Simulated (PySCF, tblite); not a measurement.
# C2H8OSi: deprotonation, part 2 of 3

tblite 0.8.0 and PySCF 2.14.0. Atoms count from 0. The steps go on from the part before.

## 12. Single point (C2H7OSi radical): M06-2X/ma-def2-TZVP

Geometry: PBE0-D3(BJ)/ma-def2-SVP, that of another charge or spin state.

The job: settings as JSON, then the geometry in Å.

```
{"job": {"kind": "sp", "xc": "M06-2X", "basis": "ma-def2-TZVP", "grid": 3}, "charge": 0, "multiplicity": 2}
C      1.994316     0.558560    -0.455043
O      0.628455     0.750594    -0.436459
Si    -0.385328    -0.454061     0.349705
C     -2.134429    -0.284677     0.425224
H      2.295520    -0.359311    -1.010164
H      2.492925     1.416197    -0.948219
H      2.432925     0.466616     0.565196
H      0.302539    -0.487162     1.707496
H      0.094304    -1.692717    -0.396141
H     -2.762921    -0.530201    -0.441639
H     -2.604932     0.385602     1.157292
```

The log of the run:

```text
final grid: 130160 points
cycle   1  E = -445.0314956482  dE = -2.702e-02  |g| = 2.638e-01  |ddm| = 5.374e-01
cycle   2  E = -445.0418553918  dE = -1.036e-02  |g| = 2.163e-01  |ddm| = 3.263e-01
cycle   3  E = -445.0671594050  dE = -2.530e-02  |g| = 1.266e-02  |ddm| = 1.491e-01
cycle   4  E = -445.0672619655  dE = -1.026e-04  |g| = 7.201e-03  |ddm| = 1.708e-02
cycle   5  E = -445.0672936852  dE = -3.172e-05  |g| = 3.118e-03  |ddm| = 8.444e-03
cycle   6  E = -445.0672994930  dE = -5.808e-06  |g| = 1.081e-03  |ddm| = 3.417e-03
cycle   7  E = -445.0673005300  dE = -1.037e-06  |g| = 3.079e-04  |ddm| = 1.700e-03
cycle   8  E = -445.0673005976  dE = -6.761e-08  |g| = 1.203e-04  |ddm| = 4.037e-04
cycle   9  E = -445.0673006075  dE = -9.948e-09  |g| = 2.146e-05  |ddm| = 1.451e-04
converged SCF energy = -445.0673006075
```

Run time: 46 s. Hardware: 1 thread of Arm Neoverse N1, shared host; peak memory 0.63 GiB.

## 13. Single point (C₂H₈OSi): M06-2X/ma-def2-TZVP in diethylether

Geometry: PBE0-D3(BJ)/ma-def2-SVP.

The job: settings as JSON, then the geometry in Å.

```
{"job": {"kind": "sp", "xc": "M06-2X", "basis": "ma-def2-TZVP", "grid": 3, "solvent": "diethylether"}, "charge": 0, "multiplicity": 1}
C      2.035369     0.594501    -0.346734
O      0.637449     0.657522    -0.306765
Si    -0.345988    -0.597088     0.204574
C     -2.105837    -0.007530     0.060727
H      2.394272    -0.208822    -1.016980
H      2.420942     1.552202    -0.727784
H      2.470329     0.426256     0.656172
H      0.003884    -0.958995     1.616807
H     -0.093690    -1.804633    -0.647498
H     -2.338579     0.260870    -0.980724
H     -2.807516    -0.793732     0.380379
H     -2.269322     0.879478     0.690968
```

The log of the run:

```text
final grid: 139968 points
cycle   1  E = -445.7583763507  dE = -1.495e-04  |g| = 9.795e-03  |ddm| = 6.014e-02
cycle   2  E = -445.7583760439  dE =  3.068e-07  |g| = 1.188e-02  |ddm| = 1.588e-02
cycle   3  E = -445.7583999741  dE = -2.393e-05  |g| = 1.004e-03  |ddm| = 5.788e-03
cycle   4  E = -445.7584002615  dE = -2.875e-07  |g| = 3.887e-04  |ddm| = 1.579e-03
cycle   5  E = -445.7584003104  dE = -4.883e-08  |g| = 1.560e-04  |ddm| = 7.187e-04
cycle   6  E = -445.7584003170  dE = -6.590e-09  |g| = 1.928e-05  |ddm| = 1.477e-04
converged SCF energy = -445.7584003170
```

Wall time 22 s (1 thread of Arm Neoverse N1, shared host); peak memory 0.68 GiB.

## 14. Single point (C₂H₇OSi−, [CH2-][SiH2]OC, multiplicity 1): M06-2X/ma-def2-TZVP in diethylether

Geometry: PBE0-D3(BJ)/ma-def2-SVP.

The job: settings as JSON, then the geometry in Å.

```
{"job": {"kind": "sp", "xc": "M06-2X", "basis": "ma-def2-TZVP", "grid": 3, "solvent": "diethylether"}, "charge": -1, "multiplicity": 1}
C      1.994316     0.558560    -0.455043
O      0.628455     0.750594    -0.436459
Si    -0.385328    -0.454061     0.349705
C     -2.134429    -0.284677     0.425224
H      2.295520    -0.359311    -1.010164
H      2.492925     1.416197    -0.948219
H      2.432925     0.466616     0.565196
H      0.302539    -0.487162     1.707496
H      0.094304    -1.692717    -0.396141
H     -2.762921    -0.530201    -0.441639
H     -2.604932     0.385602     1.157292
```

The log of the run:

```text
final grid: 130160 points
cycle   1  E = -445.1991464087  dE = -1.619e-03  |g| = 2.854e-02  |ddm| = 3.424e-01
cycle   2  E = -445.1991556735  dE = -9.265e-06  |g| = 3.267e-02  |ddm| = 6.918e-02
cycle   3  E = -445.1994036981  dE = -2.480e-04  |g| = 2.705e-03  |ddm| = 2.418e-02
cycle   4  E = -445.1994065823  dE = -2.884e-06  |g| = 1.297e-03  |ddm| = 9.599e-03
cycle   5  E = -445.1994072022  dE = -6.199e-07  |g| = 4.705e-04  |ddm| = 3.928e-03
cycle   6  E = -445.1994072607  dE = -5.848e-08  |g| = 2.169e-04  |ddm| = 8.234e-04
cycle   7  E = -445.1994072762  dE = -1.552e-08  |g| = 3.247e-05  |ddm| = 3.539e-04
cycle   8  E = -445.1994072778  dE = -1.618e-09  |g| = 1.039e-05  |ddm| = 2.144e-04
converged SCF energy = -445.1994072778
```

It took 25 s on 1 thread of Arm Neoverse N1, shared host; peak memory 0.65 GiB.

## 15. Relaxing the molecule with GFN2-xTB

This step treats C2H7OSi−, `[CH2-]O[SiH2]C`.

The job: settings as JSON, then the geometry in Å.

```
{"job": {"kind": "relax", "xc": "GFN2-xTB", "basis": "xTB"}, "charge": -1, "multiplicity": 1}
C      2.051600     0.588400    -0.352000
O      0.626700     0.666200    -0.329800
Si    -0.328500    -0.604700     0.207800
C     -2.108300     0.007100     0.040100
H      2.417700     1.548400    -0.716400
H      2.459300     0.424500     0.647400
H      0.004300    -0.953200     1.605800
H     -0.082200    -1.795600    -0.642500
H     -2.329600     0.254000    -0.982000
H     -2.816900    -0.796400     0.385700
H     -2.276200     0.875500     0.684100
```

The log of the run:

```text
step      E/eV     max force
  0    -374.87053    3.548
  1    -375.17354    1.360
  2    -375.21976    0.840
  3    -375.25625    0.583
  4    -375.26773    0.330
  5    -375.27522    0.253
  6    -375.28137    0.231
  7    -375.28565    0.244
  8    -375.29266    0.294
  9    -375.30198    0.399
 10    -375.31184    0.395
 11    -375.31761    0.232
 12    -375.32093    0.135
 13    -375.32326    0.126
 14    -375.32594    0.188
 15    -375.32947    0.211
 16    -375.33277    0.158
 17    -375.33533    0.136
 18    -375.33755    0.130
 19    -375.34021    0.157
 20    -375.34302    0.188
 21    -375.34509    0.166
 22    -375.34656    0.108
 23    -375.34799    0.152
 24    -375.34990    0.204
 25    -375.35240    0.196
 26    -375.35506    0.162
 27    -375.35766    0.190
 28    -375.36073    0.185
 29    -375.36434    0.230
 30    -375.36718    0.210
 31    -375.36686    0.268
 32    -375.36982    0.087
 33    -375.37030    0.062
 34    -375.37118    0.074
 35    -375.37160    0.060
 36    -375.37240    0.085
 37    -375.37301    0.082
 38    -375.37368    0.071
 39    -375.37423    0.078
 40    -375.37485    0.077
 41    -375.37570    0.092
 42    -375.37711    0.127
 43    -375.37926    0.155
 44    -375.38193    0.169
 45    -375.38424    0.121
 46    -375.38563    0.105
 47    -375.38628    0.112
 48    -375.38663    0.168
 49    -375.38808    0.105
 50    -375.38937    0.068
 51    -375.39095    0.065
 52    -375.39150    0.072
 53    -375.39204    0.079
 54    -375.39297    0.087
 55    -375.39373    0.086
 56    -375.39422    0.065
 57    -375.39468    0.057
 58    -375.39512    0.052
 59    -375.39555    0.054
 60    -375.39582    0.047
 61    -375.39598    0.034
 62    -375.39607    0.029
 63    -375.39619    0.030
 64    -375.39631    0.035
 65    -375.39646    0.034
 66    -375.39654    0.024
 67    -375.39658    0.017
 68    -375.39661    0.015
 69    -375.39664    0.016
 70    -375.39668    0.020
 71    -375.39673    0.022
 72    -375.39680    0.021
 73    -375.39688    0.017
 74    -375.39698    0.020
 75    -375.39697    0.044
 76    -375.39712    0.016
 77    -375.39716    0.016
 78    -375.39720    0.009
```

The steps of the relaxation: (not every step is listed)

```csv
step,energy from step 0 (eV),largest force (eV/Å)
0,0.0000,3.5483
1,-0.3030,1.3604
2,-0.3492,0.8396
3,-0.3857,0.5833
4,-0.3972,0.3301
5,-0.4047,0.2530
6,-0.4108,0.2307
7,-0.4151,0.2443
8,-0.4221,0.2943
14,-0.4554,0.1881
20,-0.4725,0.1885
26,-0.4845,0.1617
32,-0.4993,0.0873
38,-0.5032,0.0714
44,-0.5114,0.1688
50,-0.5188,0.0684
56,-0.5237,0.0653
62,-0.5255,0.0291
68,-0.5261,0.0149
73,-0.5264,0.0173
74,-0.5265,0.0197
75,-0.5264,0.0440
76,-0.5266,0.0161
77,-0.5266,0.0163
78,-0.5267,0.0090
```

Close pairs (by a distance rule), those that changed most:

```csv
bond,before (Å),after (Å),change (Å)
O1–Si2,1.678,1.568,-0.110
C0–O1,1.427,1.509,+0.082
C3–H9,1.126,1.087,-0.039
C0–H5,1.092,1.127,+0.035
C0–H4,1.090,1.124,+0.034
Si2–H6,1.479,1.493,+0.014
C3–H8,1.075,1.085,+0.011
Si2–C3,1.889,1.898,+0.009
```

The end geometry stands in the next job.

## 16. Infrared spectrum with GFN2-xTB

The job: settings as JSON, then the geometry in Å.

```
{"job": {"kind": "ir", "xc": "GFN2-xTB", "basis": "xTB"}, "charge": -1, "multiplicity": 1}
C      2.093520     0.819819    -0.593634
O      0.599052     0.685121    -0.436770
Si    -0.258905    -0.430957     0.253395
C     -2.095978    -0.028412    -0.003882
H      2.343506     1.594655     0.182013
H      2.514025    -0.125391    -0.146794
H     -0.078211    -0.613509     1.723917
H     -0.061798    -1.810419    -0.277607
H     -2.336179     0.135361    -1.049306
H     -2.695506    -0.864441     0.346664
H     -2.405636     0.852364     0.550201
```

The log of the run:

```text
mode    cm-1     km/mol
  1      68.1     12.45
  2      86.9      0.33
  3     137.9      6.31
  4     147.8      9.88
  5     268.1      2.62
  6     506.9     83.05
  7     630.7     12.75
  8     672.4     42.27
  9     733.2     16.53
 10     784.8    169.03
 11     819.4     96.40
 12     849.9    143.37
 13     882.3    243.96
 14    1076.1    149.83
 15    1193.3     92.91
 16    1201.9     11.22
 17    1377.8      0.36
 18    1518.5     80.88
 19    1535.2      2.90
 20    1539.4      4.85
 21    1945.3    658.57
 22    2028.6    307.57
 23    2538.9    564.25
 24    2589.5    432.83
 25    3017.0    139.87
 26    3031.0     99.26
 27    3041.4     43.85
ZPE 204.695  H(298)-E 225.850  G(298)-E 125.681 kJ/mol  S 335.97 J/(mol K)
```

The strongest bands and the atoms that carry them (share of the mass-weighted mode):

```csv
cm⁻¹,km/mol,atoms
785,169.0,"Si2 18 %, H8 18 %, H7 17 %, H6 14 %"
850,143.4,"H9 23 %, H6 21 %, H7 20 %"
882,244.0,"H7 44 %, H6 40 %"
1076,149.8,"O1 40 %, H4 25 %, Si2 25 %"
1945,658.6,"H6 57 %, H7 39 %"
2029,307.6,"H7 58 %, H6 40 %"
2539,564.2,"H5 69 %, H4 22 %"
2590,432.8,"H4 71 %, H5 24 %"
```

## 17. Optimising the geometry at PBE0-D3(BJ)/ma-def2-SVP

This step treats C2H7OSi−, `[CH2-]O[SiH2]C`.

Settings changed since step 16:

```diff
@@ -1,2 +1,2 @@
-{"job": {"kind": "ir", "xc": "GFN2-xTB", "basis": "xTB"}, "charge": -1, "multiplicity": 1}
+{"job": {"xc": "PBE0", "basis": "ma-def2-SVP", "d3": "d3bj", "grid": 1, "kind": "geom"}, "charge": -1, "multiplicity": 1}
 C      2.093520     0.819819    -0.593634
```

The log of the run:

```text
step   0  E = -444.59815066  max force = 0.031965
step   1  E = -444.60264351  max force = 0.007225
step   2  E = -444.60300003  max force = 0.004416
step   3  E = -444.60367824  max force = 0.004154
step   4  E = -444.60392675  max force = 0.003849
step   5  E = -444.60450897  max force = 0.003968
step   6  E = -444.60467830  max force = 0.001870
step   7  E = -444.60476236  max force = 0.001304
step   8  E = -444.60482281  max force = 0.000812
step   9  E = -444.60482840  max force = 0.000518
step  10  E = -444.60483172  max force = 0.000239
optimisation converged
```

Wall time 54 s (1 thread of Arm Neoverse N1, shared host); peak memory 0.44 GiB.

Relaxation path:

```csv
step,energy from step 0 (eV),largest force component (eV/Å)
0,0.0000,1.6437
1,-0.1223,0.3715
2,-0.1320,0.2271
3,-0.1504,0.2136
4,-0.1572,0.1979
5,-0.1730,0.2040
6,-0.1776,0.0962
7,-0.1799,0.0671
8,-0.1816,0.0418
9,-0.1817,0.0266
10,-0.1818,0.0123
```

Distances of close pairs at the start and the end, largest changes first:

```csv
bond,before (Å),after (Å),change (Å)
O1–Si2,1.568,1.640,+0.072
C3–H9,1.087,1.104,+0.017
Si2–H7,1.491,1.508,+0.017
C3–H8,1.085,1.102,+0.017
C3–H10,1.086,1.102,+0.016
Si2–H6,1.493,1.508,+0.016
C0–H5,1.127,1.118,-0.009
C0–H4,1.124,1.118,-0.006
```

The next job starts from the end point, and lists it.

```csv
at the end point,value
point group (found at 0.08 Å tolerance),Cs
"rotational constants (GHz, main isotopes)","18.027, 3.221, 2.928"
```

## 18. Harmonic vibrations (C₂H₇OSi−, [CH2-]O[SiH2]C, multiplicity 1): PBE0-D3(BJ)/ma-def2-SVP

The job: settings as JSON, then the geometry in Å.

```
{"job": {"xc": "PBE0", "basis": "ma-def2-SVP", "d3": "d3bj", "grid": 2, "kind": "hessian"}, "charge": -1, "multiplicity": 1}
C      2.058077     0.841861    -0.349939
O      0.570584     0.964588    -0.535987
Si    -0.219266    -0.247189     0.236119
C     -2.094105    -0.061889    -0.035156
H      2.238900     0.843730     0.753475
H      2.338860    -0.177071    -0.715027
H      0.003962    -0.256041     1.727971
H      0.156071    -1.621311    -0.259908
H     -2.337566    -0.095480    -1.109552
H     -2.642389    -0.876290     0.469891
H     -2.454575     0.899015     0.366408
```

The log of the run:

```text
coarse grid: 9224 points
cycle   1  E = -444.3906862482  dE =  7.180e-02  |g| = 7.491e-01  |ddm| = 3.103e+00
cycle   2  E = -443.0912394108  dE =  1.299e+00  |g| = 1.942e+00  |ddm| = 5.496e+01
cycle   3  E = -444.4985851901  dE = -1.407e+00  |g| = 3.404e-01  |ddm| = 5.494e+01
cycle   4  E = -444.5370111142  dE = -3.843e-02  |g| = 9.887e-02  |ddm| = 8.022e-01
cycle   5  E = -444.5398892219  dE = -2.878e-03  |g| = 2.965e-02  |ddm| = 3.358e-01
cycle   6  E = -444.5400512528  dE = -1.620e-04  |g| = 1.843e-02  |ddm| = 1.551e-01
cycle   7  E = -444.5401404877  dE = -8.923e-05  |g| = 2.752e-03  |ddm| = 3.792e-02
cycle   8  E = -444.5401425908  dE = -2.103e-06  |g| = 9.651e-04  |ddm| = 8.537e-03
final grid: 83160 points
cycle   9  E = -444.6048507962  dE = -3.912e-06  |g| = 9.140e-03  |ddm| = 3.461e-02
cycle  10  E = -444.6048190629  dE =  3.173e-05  |g| = 1.572e-02  |ddm| = 2.832e-02
cycle  11  E = -444.6048679634  dE = -4.890e-05  |g| = 1.113e-03  |ddm| = 1.527e-02
cycle  12  E = -444.6048682745  dE = -3.111e-07  |g| = 1.173e-04  |ddm| = 1.712e-03
cycle  13  E = -444.6048682769  dE = -2.470e-09  |g| = 9.847e-05  |ddm| = 1.167e-03
cycle  14  E = -444.6048682798  dE = -2.878e-09  |g| = 1.450e-05  |ddm| = 1.713e-04
cycle  15  E = -444.6048682799  dE = -1.005e-10  |g| = 3.738e-06  |ddm| = 1.350e-04
cycle  16  E = -444.6048682799  dE = -6.708e-12  |g| = 1.007e-06  |ddm| = 4.705e-05
converged SCF energy = -444.6048682799

mode    cm-1
  1     139.7
  2     144.7
  3     147.2
  4     160.2
  5     236.5
  6     514.8
  7     628.3
  8     698.9
  9     723.2
 10     753.9
 11     854.2
 12     874.3
 13     928.7
 14     963.7
 15     997.5
 16    1202.4
 17    1224.5
 18    1423.5
 19    1424.0
 20    1433.5
 21    2129.2
 22    2150.4
 23    2871.7
 24    2951.6
 25    3032.9
 26    3135.3
 27    3149.9
ZPE 208.716  H(298)-E 229.306  G(298)-E 130.696 kJ/mol  S 330.74 J/(mol K)
```

Wall time 3.8 min (1 thread of Arm Neoverse N1, shared host); peak memory 1.6 GiB.

Zero-point energy 208.72 kJ/mol (xTB gave 204.69).

## 19. Single point (C2H7OSi−, [CH2-]O[SiH2]C, multiplicity 1): M06-2X/ma-def2-TZVP

Geometry: PBE0-D3(BJ)/ma-def2-SVP.

Settings changed since step 18:

```diff
@@ -1,2 +1,2 @@
-{"job": {"xc": "PBE0", "basis": "ma-def2-SVP", "d3": "d3bj", "grid": 2, "kind": "hessian"}, "charge": -1, "multiplicity": 1}
+{"job": {"kind": "sp", "xc": "M06-2X", "basis": "ma-def2-TZVP", "grid": 3}, "charge": -1, "multiplicity": 1}
 C      2.058077     0.841861    -0.349939
```

The log of the run:

```text
coarse grid: 39256 points
cycle   1  E = -444.9667258969  dE =  1.162e-01  |g| = 7.131e-01  |ddm| = 2.267e+00
cycle   2  E = -444.0516977180  dE =  9.150e-01  |g| = 1.562e+00  |ddm| = 1.438e+02
cycle   3  E = -445.0471742771  dE = -9.955e-01  |g| = 3.722e-01  |ddm| = 1.437e+02
cycle   4  E = -445.0874335502  dE = -4.026e-02  |g| = 1.164e-01  |ddm| = 8.309e-01
cycle   5  E = -445.0926550981  dE = -5.222e-03  |g| = 3.216e-02  |ddm| = 6.727e-01
cycle   6  E = -445.0930085690  dE = -3.535e-04  |g| = 1.247e-02  |ddm| = 3.191e-01
cycle   7  E = -445.0930492661  dE = -4.070e-05  |g| = 3.071e-03  |ddm| = 6.311e-02
cycle   8  E = -445.0930528802  dE = -3.614e-06  |g| = 1.220e-03  |ddm| = 4.370e-02
final grid: 130160 points
cycle   9  E = -445.0933883219  dE = -8.572e-06  |g| = 2.504e-03  |ddm| = 2.143e-02
cycle  10  E = -445.0933883744  dE = -5.241e-08  |g| = 2.623e-03  |ddm| = 2.088e-02
cycle  11  E = -445.0933897747  dE = -1.400e-06  |g| = 4.623e-04  |ddm| = 6.976e-03
cycle  12  E = -445.0933898206  dE = -4.593e-08  |g| = 1.663e-04  |ddm| = 2.775e-03
cycle  13  E = -445.0933898317  dE = -1.109e-08  |g| = 5.725e-05  |ddm| = 1.949e-03
cycle  14  E = -445.0933898340  dE = -2.296e-09  |g| = 1.495e-05  |ddm| = 1.019e-03
converged SCF energy = -445.0933898340
```

Wall time 27 s (1 thread of Arm Neoverse N1, shared host); peak memory 0.62 GiB.

## 20. Single point (C2H7OSi radical): M06-2X/ma-def2-TZVP

Geometry: PBE0-D3(BJ)/ma-def2-SVP, that of another charge or spin state.

Settings changed since step 19:

```diff
@@ -1,2 +1,2 @@
-{"job": {"kind": "sp", "xc": "M06-2X", "basis": "ma-def2-TZVP", "grid": 3}, "charge": -1, "multiplicity": 1}
+{"job": {"kind": "sp", "xc": "M06-2X", "basis": "ma-def2-TZVP", "grid": 3}, "charge": 0, "multiplicity": 2}
 C      2.058077     0.841861    -0.349939
```

The log of the run:

```text
final grid: 130160 points
cycle   1  E = -445.0227339804  dE = -3.188e-02  |g| = 2.766e-01  |ddm| = 1.248e+00
cycle   2  E = -445.0342835416  dE = -1.155e-02  |g| = 2.276e-01  |ddm| = 3.708e-01
cycle   3  E = -445.0611567312  dE = -2.687e-02  |g| = 1.501e-02  |ddm| = 2.112e-01
cycle   4  E = -445.0613324388  dE = -1.757e-04  |g| = 9.612e-03  |ddm| = 2.366e-02
cycle   5  E = -445.0613967654  dE = -6.433e-05  |g| = 4.343e-03  |ddm| = 1.324e-02
cycle   6  E = -445.0614113587  dE = -1.459e-05  |g| = 1.739e-03  |ddm| = 5.917e-03
cycle   7  E = -445.0614142345  dE = -2.876e-06  |g| = 5.725e-04  |ddm| = 2.858e-03
cycle   8  E = -445.0614145255  dE = -2.910e-07  |g| = 2.355e-04  |ddm| = 7.224e-04
cycle   9  E = -445.0614145822  dE = -5.674e-08  |g| = 5.776e-05  |ddm| = 3.564e-04
cycle  10  E = -445.0614145869  dE = -4.660e-09  |g| = 1.722e-05  |ddm| = 1.135e-04
converged SCF energy = -445.0614145869
```

It took 51 s on 1 thread of Arm Neoverse N1, shared host; peak memory 0.63 GiB.

## 21. Single point (C2H7OSi−, [CH2-]O[SiH2]C, multiplicity 1): M06-2X/ma-def2-TZVP in diethylether

Geometry: PBE0-D3(BJ)/ma-def2-SVP.

Settings changed since step 20:

```diff
@@ -1,2 +1,2 @@
-{"job": {"kind": "sp", "xc": "M06-2X", "basis": "ma-def2-TZVP", "grid": 3}, "charge": 0, "multiplicity": 2}
+{"job": {"kind": "sp", "xc": "M06-2X", "basis": "ma-def2-TZVP", "grid": 3, "solvent": "diethylether"}, "charge": -1, "multiplicity": 1}
 C      2.058077     0.841861    -0.349939
```

The log of the run:

```text
final grid: 130160 points
cycle   1  E = -445.1682187920  dE = -3.167e-03  |g| = 4.345e-02  |ddm| = 1.631e+00
cycle   2  E = -445.1682794147  dE = -6.062e-05  |g| = 5.044e-02  |ddm| = 2.082e-01
cycle   3  E = -445.1688837496  dE = -6.043e-04  |g| = 4.910e-03  |ddm| = 8.947e-02
cycle   4  E = -445.1688965989  dE = -1.285e-05  |g| = 3.708e-03  |ddm| = 5.250e-02
cycle   5  E = -445.1689013447  dE = -4.746e-06  |g| = 9.638e-04  |ddm| = 2.077e-02
cycle   6  E = -445.1689018699  dE = -5.251e-07  |g| = 2.324e-04  |ddm| = 5.919e-03
cycle   7  E = -445.1689019327  dE = -6.281e-08  |g| = 1.081e-04  |ddm| = 1.490e-03
cycle   8  E = -445.1689019407  dE = -7.952e-09  |g| = 2.701e-05  |ddm| = 4.401e-04
converged SCF energy = -445.1689019407
```

Wall time 25 s (1 thread of Arm Neoverse N1, shared host); peak memory 0.64 GiB.

## 22. Relaxing the molecule with GFN2-xTB

This step treats C₂H₇OSi−, `CO[SiH-]C`.

The job: settings as JSON, then the geometry in Å.

```
{"job": {"kind": "relax", "xc": "GFN2-xTB", "basis": "xTB"}, "charge": -1, "multiplicity": 1}
C      2.051600     0.588400    -0.352000
O      0.626700     0.666200    -0.329800
Si    -0.328500    -0.604700     0.207800
C     -2.108300     0.007100     0.040100
H      2.391000    -0.212700    -1.005600
H      2.409900     1.550500    -0.736600
H      2.470800     0.432100     0.645200
H     -0.082200    -1.795600    -0.642500
H     -2.329600     0.254000    -0.982000
H     -2.816900    -0.796400     0.385700
H     -2.276200     0.875500     0.684100
```

The log of the run:

```text
step      E/eV     max force
  0    -374.85329    2.717
  1    -375.07869    1.855
  2    -375.17123    1.070
  3    -375.23097    0.868
  4    -375.25612    0.453
  5    -375.26693    0.329
  6    -375.28009    0.294
  7    -375.28772    0.375
  8    -375.29631    0.390
  9    -375.30327    0.380
 10    -375.30925    0.309
 11    -375.31301    0.164
 12    -375.31519    0.149
 13    -375.31712    0.113
 14    -375.31873    0.118
 15    -375.31980    0.101
 16    -375.32057    0.089
 17    -375.32116    0.078
 18    -375.32159    0.066
 19    -375.32189    0.057
 20    -375.32215    0.068
 21    -375.32245    0.062
 22    -375.32279    0.063
 23    -375.32313    0.053
 24    -375.32346    0.055
 25    -375.32387    0.055
 26    -375.32439    0.076
 27    -375.32490    0.058
 28    -375.32521    0.054
 29    -375.32538    0.046
 30    -375.32556    0.058
 31    -375.32582    0.071
 32    -375.32620    0.063
 33    -375.32658    0.055
 34    -375.32688    0.043
 35    -375.32712    0.048
 36    -375.32736    0.047
 37    -375.32763    0.043
 38    -375.32786    0.036
 39    -375.32805    0.038
 40    -375.32822    0.048
 41    -375.32840    0.040
 42    -375.32853    0.023
 43    -375.32859    0.013
 44    -375.32860    0.011
 45    -375.32861    0.010
 46    -375.32863    0.009
```

The steps of the relaxation: (not every step is listed)

```csv
step,energy from step 0 (eV),largest force (eV/Å)
0,0.0000,2.7172
1,-0.2254,1.8550
2,-0.3179,1.0704
3,-0.3777,0.8679
4,-0.4028,0.4533
5,-0.4136,0.3291
6,-0.4268,0.2941
7,-0.4344,0.3748
8,-0.4430,0.3901
11,-0.4597,0.1638
14,-0.4654,0.1184
17,-0.4679,0.0778
20,-0.4689,0.0682
23,-0.4698,0.0529
26,-0.4711,0.0761
29,-0.4721,0.0463
32,-0.4729,0.0633
35,-0.4738,0.0476
38,-0.4746,0.0365
41,-0.4751,0.0404
42,-0.4752,0.0233
43,-0.4753,0.0131
44,-0.4753,0.0112
45,-0.4753,0.0105
46,-0.4753,0.0091
```

Distances of close pairs at the start and the end, largest changes first:

```csv
bond,before (Å),after (Å),change (Å)
C0–O1,1.427,1.347,-0.080
O1–Si2,1.678,1.745,+0.066
Si2–H7,1.484,1.526,+0.042
C3–H9,1.126,1.094,-0.032
C3–H8,1.075,1.095,+0.021
C0–H4,1.088,1.106,+0.018
Si2–C3,1.889,1.908,+0.018
C0–H6,1.093,1.107,+0.014
```

The end geometry stands in the next job.

(Continued in part 3 of 3.)
